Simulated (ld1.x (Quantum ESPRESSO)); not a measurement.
# B: generating and testing a PAW potential

Task: generate the file, and judge it by its errors in other configurations, its logarithmic derivatives, its ghosts and its cutoff.

Method: ld1.x (Quantum ESPRESSO) 7.5, PBE, scalar-relativistic.

### 1 The design

Typed settings, in words:

```
element                 : boron (B, Z = 5)
type                    : PAW
frozen core             : [He]
valence charge          : 3
reference configuration : 2s2 2p1
partial waves           : 2s (bound): rcut 1.30, rcutus 1.60 bohr; 2s channel at 2 Ry: rcut 1.30, rcutus 1.60 bohr; 2p (bound): rcut 1.65, rcutus 1.85 bohr; 2p channel at 0.35 Ry: rcut 1.65, rcutus 1.85 bohr; 3d channel at 0.1 Ry: rcut 1.40, rcutus 1.65 bohr
local potential         : all-electron potential smoothed inside 1.25 bohr (lloc = -1)
core correction         : a·sin(br)/r model core inside 1.55 bohr
augmentation charge     : BESSEL, radius 1.35 bohr
```

The nodes and maxima of the atom's own shells, from an earlier all-electron run, set the scale for the radii.

All-electron outer shells of the reference configuration (PBE, scalar-relativistic, ld1.x):

```
shell  level (eV)  outermost node (bohr)  outermost maximum (bohr)
   1s     -180.59                      –                      0.21
   2s       -9.44                   0.46                      1.52
   2p       -3.61                      –                      1.57
```

### 2 The generation run

Input file B.in:

```
 &input
   title='B', zed=5., rel=1, dft='PBE', iswitch=3,
   config='[He] 2s2 2p1 3d-2',
   nld=3, rlderiv=2.00, eminld=-3.0, emaxld=5.0, deld=0.02
 /
 &inputp
   pseudotype=3, lpaw=.true., tm=.true., lloc=-1, rcloc=1.25,
   nlcc=.true., rcore=1.55,
   which_augfun='BESSEL', rmatch_augfun=1.35,
   file_pseudopw='B.UPF', file_wfcaegen='ae.wfc', file_wfcncgen='nc.wfc', file_beta='beta', file_chi='chi', file_wfcusgen='us.wfc'
 /
5
2S  1  0   2.00   0.00  1.30  1.60  0.0
2S  1  0   0.00   2.00  1.30  1.60  0.0
2P  2  1   1.00   0.00  1.65  1.85  0.0
2P  2  1   0.00   0.35  1.65  1.85  0.0
3D  3  2  -2.00   0.10  1.40  1.65  0.0
 &test
   configts(1)='2s2 2p1'
 /
```

Started as:

```console
$ ld1.x < B.in > B.out
```

The output, B.out (without the banner and most projector matrices):

```text
     Program LD1 v.7.5

     !!!!!!!!!!!!!!!!!!! WARNING !!!!!!!!!!!!!!!!!!!!!!!
     Message from routine ld1_readin:
     US requires at least two energies per channel 3D
     !!!!!!!!!!!!!!!!!!!!!!!!!!!!!!!!!!!!!!!!!!!!!!!!!!!
     --------------------------- All-electron run ----------------------------

     B
     scalar relativistic calculation

     atomic number is  5.00
     dft =PBE   lsd =0 sic =0 latt =0  beta=0.20 tr2=1.0E-14
     Exchange-correlation= PBE
                           (   1   4   3   4   0   0   0)
     mesh =1059 r(mesh) = 101.04461 a.u. xmin = -7.00 dx = 0.01250
     1 Ry =  13.60569312 eV, c = 137.03599908

     n l     nl                  e(Ry)          e(Ha)          e(eV)
     1 0     1S 1( 2.00)       -13.2731        -6.6366      -180.5900
     2 0     2S 1( 2.00)        -0.6941        -0.3470        -9.4431
     2 1     2P 1( 1.00)        -0.2651        -0.1326        -3.6070

     final scf error:  7.5E-15 reached in  32 iterations

     Etot =     -49.206684 Ry,     -24.603342 Ha,    -669.491037 eV

     Ekin =      49.037301 Ry,      24.518651 Ha,     667.186471 eV
     Encl =    -113.771076 Ry,     -56.885538 Ha,   -1547.934352 eV
     Eh   =      23.125741 Ry,      11.562870 Ha,     314.641731 eV
     Exc  =      -7.598649 Ry,      -3.799325 Ha,    -103.384887 eV

     normalization and overlap integrals

     s(1S/1S) =  1.000000  <r> =   0.3294  <r2> =    0.1474  r(max) =   0.2103
     s(2S/2S) =  1.000000  <r> =   1.9516  <r2> =    4.5978  r(max) =   1.5152
     s(2P/2P) =  1.000000  <r> =   2.3015  <r2> =    6.8902  r(max) =   1.5731

     ------------------------ End of All-electron run ------------------------

     --------------------- Generating PAW atomic setup --------------------

      Generating local potential from pseudized AE potential:
      Matching radius rcloc =   1.2500

      Local pseudo, rcloc= 1.241 Estimated cut-off energy=    15.25 Ry

      Computing core charge for nlcc:

       r > 1.55 : true rho core
       r < 1.55 : rho core = a sin(br)/r    a=   0.01  b=   1.85

      Integrated core pseudo-charge :   0.01
      Wfc-us  2S rcutus= 1.593  Estimated cut-off energy=    17.70 Ry
      Wfc-us  2S rcutus= 1.593  Estimated cut-off energy=    25.26 Ry
      Wfc-us  2P rcutus= 1.851  Estimated cut-off energy=    22.15 Ry
      Wfc-us  2P rcutus= 1.851  Estimated cut-off energy=    24.21 Ry
      Wfc-us  3D rcutus= 1.633  Estimated cut-off energy=    38.15 Ry

     Required augmentation: BESSEL   radius:    1.350000
     Suggested rho cutoff for augmentation:  54.16 Ry

     Estimated PAW energy =  -10.967327 Ryd

     The PAW screened D coefficients
     0.80620     0.84168     0.00000     0.00000     0.00000
     0.84168     0.89720     0.00000     0.00000     0.00000
     0.00000     0.00000    -0.12086    -0.09669     0.00000
     0.00000     0.00000    -0.09669    -0.07312     0.00000
     0.00000     0.00000     0.00000     0.00000    -0.00738

     The PAW descreened D coefficients (US)
     0.46086     0.46024     0.00000     0.00000     0.00000
     0.46024     0.47035     0.00000     0.00000     0.00000
     0.00000     0.00000     0.14149     0.15227     0.00000
     0.00000     0.00000     0.15227     0.16060     0.00000
     0.00000     0.00000     0.00000     0.00000    -0.02660

     ------------------- End of pseudopotential generation -------------------

     [... the all-electron block is printed once more ...]


     Computing logarithmic derivative in   2.00738
     Computing logarithmic derivative in   2.00738
     Computing the partial wave expansion
     R is outside the sphere for l=    0 j= 0.00
     R is outside the sphere for l=    0 j= 0.00
     R is outside the sphere for l=    1 j= 0.00
     R is outside the sphere for l=    1 j= 0.00
     R is outside the sphere for l=    2 j= 0.00

     ---------------------- Testing the pseudopotential ----------------------

     B
     scalar relativistic calculation

     atomic number is  5.00   valence charge is  3.00
     dft = SLA  PW   PBX  PBC   lsd =0 sic =0 latt =0  beta=0.20 tr2=1.0E-14
     mesh =1059 r(mesh) = 101.04461 xmin = -7.00 dx = 0.01250

     n l     nl             e AE (Ry)        e PS (Ry)    De AE-PS (Ry)
     1 0     2S   1( 2.00)       -0.69405       -0.69406        0.00000
     2 1     2P   1( 1.00)       -0.26511       -0.26511        0.00000

     eps = 2.1E-15  iter =  3

     Etot =     -49.206684 Ry,     -24.603342 Ha,    -669.491037 eV
     Etotps =   -10.967335 Ry,      -5.483667 Ha,    -149.218188 eV

     Ekin =       5.649054 Ry,       2.824527 Ha,      76.859292 eV
     Encl =     -13.016684 Ry,      -6.508342 Ha,    -177.101011 eV
     Ehrt =       3.998944 Ry,       1.999472 Ha,      54.408411 eV
     Ecxc =      -7.598648 Ry,      -3.799324 Ha,    -103.384879 eV
     (Ecc =      -0.000982 Ry,      -0.000491 Ha,      -0.013354 eV)

     ---------------------- End of pseudopotential test ----------------------
```

Wall time 1.3 s (1 thread of Neoverse-V2, shared host). This counts the later configuration tests of the new file too.

Partial waves on a coarse radial grid (AE all-electron, PS pseudo):

```csv
r (bohr),2p AE,2p PS
0.093,0.0239,0.0078
0.185,0.0768,0.0304
0.278,0.1427,0.0669
0.370,0.2108,0.1144
0.463,0.2776,0.1712
0.555,0.3387,0.2329
0.648,0.3943,0.2977
0.740,0.4425,0.3609
0.833,0.4849,0.4210
0.925,0.5212,0.4745
1.018,0.5520,0.5209
1.110,0.5767,0.5582
1.203,0.5961,0.5871
1.295,0.6103,0.6072
1.388,0.6200,0.6201
1.480,0.6254,0.6266
1.573,0.6273,0.6283
1.665,0.6259,0.6264
1.758,0.6218,0.6219
1.850,0.6154,0.6154
1.943,0.6069,0.6069
2.035,0.5968,0.5968
2.128,0.5852,0.5852
2.220,0.5727,0.5727
2.313,0.5591,0.5591
2.405,0.5450,0.5450
```

### 3 Testing the new file in other configurations

Input file B.test.in:

```
 &input
   title='B', zed=5., rel=1, dft='PBE', iswitch=2,
   config='[He] 2s2 2p1 3d-2'
 /
 &test
   file_pseudo='B.UPF', nconf=8,
   configts(1)='2s2 2p1',
   configts(2)='2s2 2p0',
   configts(3)='2s1 2p0',
   configts(4)='2s2 2p0.5',
   configts(5)='2s2 2p1.3',
   configts(6)='2s0 2p3',
   configts(7)='2s1 2p2',
   configts(8)='2s1 2p1'
 /
```

Started as:

```console
$ ld1.x < B.test.in > B.test.out
```

B.test.out, the pseudopotential blocks:

```text
     ---------------------- Testing the pseudopotential ----------------------

     B
     scalar relativistic calculation

     atomic number is  5.00   valence charge is  3.00
     dft =SLA  PW   PBX  PBC   lsd =0 sic =0 latt =0  beta=0.20 tr2=1.0E-14
     mesh =1059 r(mesh) = 101.04461 xmin = -7.00 dx = 0.01250

     n l     nl             e AE (Ry)        e PS (Ry)    De AE-PS (Ry)
     1 0     2S   1( 2.00)       -0.69405       -0.69406        0.00000
     2 1     2P   1( 1.00)       -0.26511       -0.26511        0.00000

     eps = 2.1E-15  iter =  3

     Etot =     -49.206684 Ry,     -24.603342 Ha,    -669.491038 eV
     Etotps =   -10.967335 Ry,      -5.483667 Ha,    -149.218188 eV

     Ekin =       5.649054 Ry,       2.824527 Ha,      76.859292 eV
     Encl =     -13.016684 Ry,      -6.508342 Ha,    -177.101011 eV
     Ehrt =       3.998944 Ry,       1.999472 Ha,      54.408411 eV
     Ecxc =      -7.598648 Ry,      -3.799324 Ha,    -103.384879 eV
     (Ecc =      -0.000982 Ry,      -0.000491 Ha,      -0.013354 eV)

     ---------------------- End of pseudopotential test ----------------------

     ---------------------- Testing the pseudopotential ----------------------

     B
     [...]
     n l     nl             e AE (Ry)        e PS (Ry)    De AE-PS (Ry)
     1 0     2S   1( 2.00)       -1.43403       -1.43423        0.00020
     2 1     2P   1( 0.00)       -0.98227       -0.98201       -0.00026

     eps = 7.8E-15  iter = 55

     Etot =     -48.602552 Ry,     -24.301276 Ha,    -661.271411 eV
     Etotps =   -10.363236 Ry,      -5.181618 Ha,    -140.999002 eV
     dEtot_ae =       0.604131 Ry
     dEtot_ps =       0.604099 Ry,   Delta E=       0.000032 Ry

     [...]
     ---------------------- End of pseudopotential test ----------------------

     ---------------------- Testing the pseudopotential ----------------------

     B
     [...]
     n l     nl             e AE (Ry)        e PS (Ry)    De AE-PS (Ry)
     1 0     2S   1( 1.00)       -2.31339       -2.31402        0.00062
     2 1     2P   1( 0.00)       -1.87356       -1.87386        0.00030

     eps = 2.8E-15  iter = 19

     Etot =     -46.734041 Ry,     -23.367020 Ha,    -635.849013 eV
     Etotps =    -8.494327 Ry,      -4.247163 Ha,    -115.571204 eV
     dEtot_ae =       2.472643 Ry
     dEtot_ps =       2.473008 Ry,   Delta E=      -0.000365 Ry

     [...]
     ---------------------- End of pseudopotential test ----------------------

     ---------------------- Testing the pseudopotential ----------------------

     B
     [...]
     n l     nl             e AE (Ry)        e PS (Ry)    De AE-PS (Ry)
     1 0     2S   1( 2.00)       -1.03851       -1.03855        0.00004
     2 1     2P   1( 0.50)       -0.59442       -0.59441       -0.00001

     eps = 6.4E-15  iter = 14

     Etot =     -48.994466 Ry,     -24.497233 Ha,    -666.603665 eV
     Etotps =   -10.755114 Ry,      -5.377557 Ha,    -146.330785 eV
     dEtot_ae =       0.212218 Ry
     dEtot_ps =       0.212220 Ry,   Delta E=      -0.000002 Ry

     [...]
     ---------------------- End of pseudopotential test ----------------------

     ---------------------- Testing the pseudopotential ----------------------

     B
     [...]
     n l     nl             e AE (Ry)        e PS (Ry)    De AE-PS (Ry)
     1 0     2S   1( 2.00)       -0.51890       -0.51890        0.00000
     2 1     2P   1( 1.30)       -0.10161       -0.10161        0.00000

     eps = 5.8E-15  iter = 12

     Etot =     -49.260950 Ry,     -24.630475 Ha,    -670.229365 eV
     Etotps =   -11.021602 Ry,      -5.510801 Ha,    -149.956536 eV
     dEtot_ae =      -0.054266 Ry
     dEtot_ps =      -0.054268 Ry,   Delta E=       0.000001 Ry

     [...]
     ---------------------- End of pseudopotential test ----------------------

     ---------------------- Testing the pseudopotential ----------------------

     B
     [...]
     n l     nl             e AE (Ry)        e PS (Ry)    De AE-PS (Ry)
     1 0     2S   1( 0.00)       -0.75829       -0.75857        0.00028
     2 1     2P   1( 3.00)       -0.32646       -0.32649        0.00003

     eps = 5.1E-17  iter = 10

     Etot =     -48.345216 Ry,     -24.172608 Ha,    -657.770177 eV
     Etotps =   -10.105653 Ry,      -5.052826 Ha,    -137.494410 eV
     dEtot_ae =       0.861467 Ry
     dEtot_ps =       0.861682 Ry,   Delta E=      -0.000214 Ry

     [...]
     ---------------------- End of pseudopotential test ----------------------

     ---------------------- Testing the pseudopotential ----------------------

     B
     [...]
     n l     nl             e AE (Ry)        e PS (Ry)    De AE-PS (Ry)
     1 0     2S   1( 1.00)       -0.72916       -0.72927        0.00011
     2 1     2P   1( 2.00)       -0.29827       -0.29827        0.00001

     eps = 5.6E-15  iter = 11

     Etot =     -48.776654 Ry,     -24.388327 Ha,    -663.640180 eV
     Etotps =   -10.537263 Ry,      -5.268632 Ha,    -143.366768 eV
     dEtot_ae =       0.430030 Ry
     dEtot_ps =       0.430071 Ry,   Delta E=      -0.000041 Ry

     [...]
     ---------------------- End of pseudopotential test ----------------------

     ---------------------- Testing the pseudopotential ----------------------

     B
     [...]
     n l     nl             e AE (Ry)        e PS (Ry)    De AE-PS (Ry)
     1 0     2S   1( 1.00)       -1.43999       -1.44036        0.00037
     2 1     2P   1( 1.00)       -0.98910       -0.98928        0.00018

     eps = 7.2E-15  iter = 12

     Etot =     -48.151191 Ry,     -24.075596 Ha,    -655.130332 eV
     Etotps =    -9.911725 Ry,      -4.955863 Ha,    -134.855891 eV
     dEtot_ae =       1.055492 Ry
     dEtot_ps =       1.055609 Ry,   Delta E=      -0.000117 Ry

     [...]
     ---------------------- End of pseudopotential test ----------------------
```

Excitation and ionisation energies from 2s2 2p1, with the error of the potential.

| valence configuration | charge | ΔE all-electron (eV) | error AE − PS (meV) |
| --- | --- | --- | --- |
| 2s2 2p0 | +1 | 8.220 | +0.4 |
| 2s1 2p0 | +2 | 33.642 | -5.0 |
| 2s2 2p0.5 | +0.5 | 2.887 | 0.0 |
| 2s2 2p1.3 | -0.3 | -0.738 | 0.0 |
| 2s0 2p3 | 0 | 11.721 | -2.9 |
| 2s1 2p2 | 0 | 5.851 | -0.6 |
| 2s1 2p1 | +1 | 14.361 | -1.6 |

### 4 Does it scatter like the atom?

Taken from the files of the generation run. The phase is arctan(r·u′/u) with u = r·R, unwrapped, with energies in Ry. A pole is an energy at which the radial function vanishes at the test radius. The pseudo phase is shifted by a multiple of π to meet the all-electron one at the reference energy. Levels narrower than the energy grid can be missing from the poles. Left out: d, where the overlap operator is not positive , so their phases aren't trusted. The last column is the largest difference on the grid between −1 and +1 Ry.

| channel | radius (bohr) | reference (Ry) | poles AE | poles PS | window around the reference with phases within 0.05 rad (Ry) | largest difference near zero (rad) |
| --- | --- | --- | --- | --- | --- | --- |
| s | 2.01 | -0.69 | 1.09 | 1.09 | the whole range | 0.000 |
| p | 2.01 | -0.27 | 1.21 | 1.22 | below 3.6 | 0.000 |

Phases (rad) along the scan:

```csv
E (Ry),p AE,p PS,s AE,s PS
-3.00,1.248,1.249,1.188,1.188
-2.52,1.209,1.209,1.120,1.120
-2.04,1.151,1.151,1.003,1.003
-1.56,1.055,1.055,0.763,0.763
-1.08,0.866,0.866,0.161,0.161
-0.60,0.373,0.373,-0.767,-0.767
-0.12,-0.669,-0.669,-1.229,-1.229
0.36,-1.251,-1.251,-1.424,-1.424
0.84,-1.474,-1.474,-1.530,-1.530
1.32,-1.593,-1.592,-1.602,-1.602
1.80,-1.677,-1.676,-1.658,-1.658
2.28,-1.752,-1.748,-1.709,-1.709
2.76,-1.835,-1.825,-1.760,-1.761
3.24,-1.944,-1.919,-1.820,-1.820
3.72,-2.119,-2.053,-1.896,-1.897
4.20,-2.468,-2.278,-2.008,-2.010
4.68,-3.178,-2.696,-2.196,-2.202
```

### 5 Plane-wave convergence, by spherical Bessel functions

A separate test, outside the generator: the pseudo-atom's Hamiltonian at the reference potential is diagonalised in spherical Bessel functions j_l(qr) that vanish at 20 bohr, with q² up to the cutoff.

No cutoffs are read. The overlap operator is not positive in d (lowest eigenvalue -0.119), so the test is not defined there. The ghost test is not conclusive.

### 6 Outcome

```
                                                quantity                  value
                                                 cutoffs         not determined
                                            bound ghosts         not determined
                            largest test error (AE − PS)  -5.0 meV, for 2s1 2p0
largest phase difference near zero energy, channels read              0.000 rad
         lowest eigenvalue of the overlap (Bessel basis)             -0.119 (d)
```

The overlap operator is not positive definite in d, so a plane-wave run would break down once the basis is large enough. By total energies transferability is very good: the largest error is 5.0 meV on 33.6 eV, for 2s1 2p0. No cutoffs are read. Ghosts could not be judged. Near zero energy the phases of the channels with partial waves that could be evaluated agree within 0.001 rad. All of this concerns the isolated atom, not yet a solid.
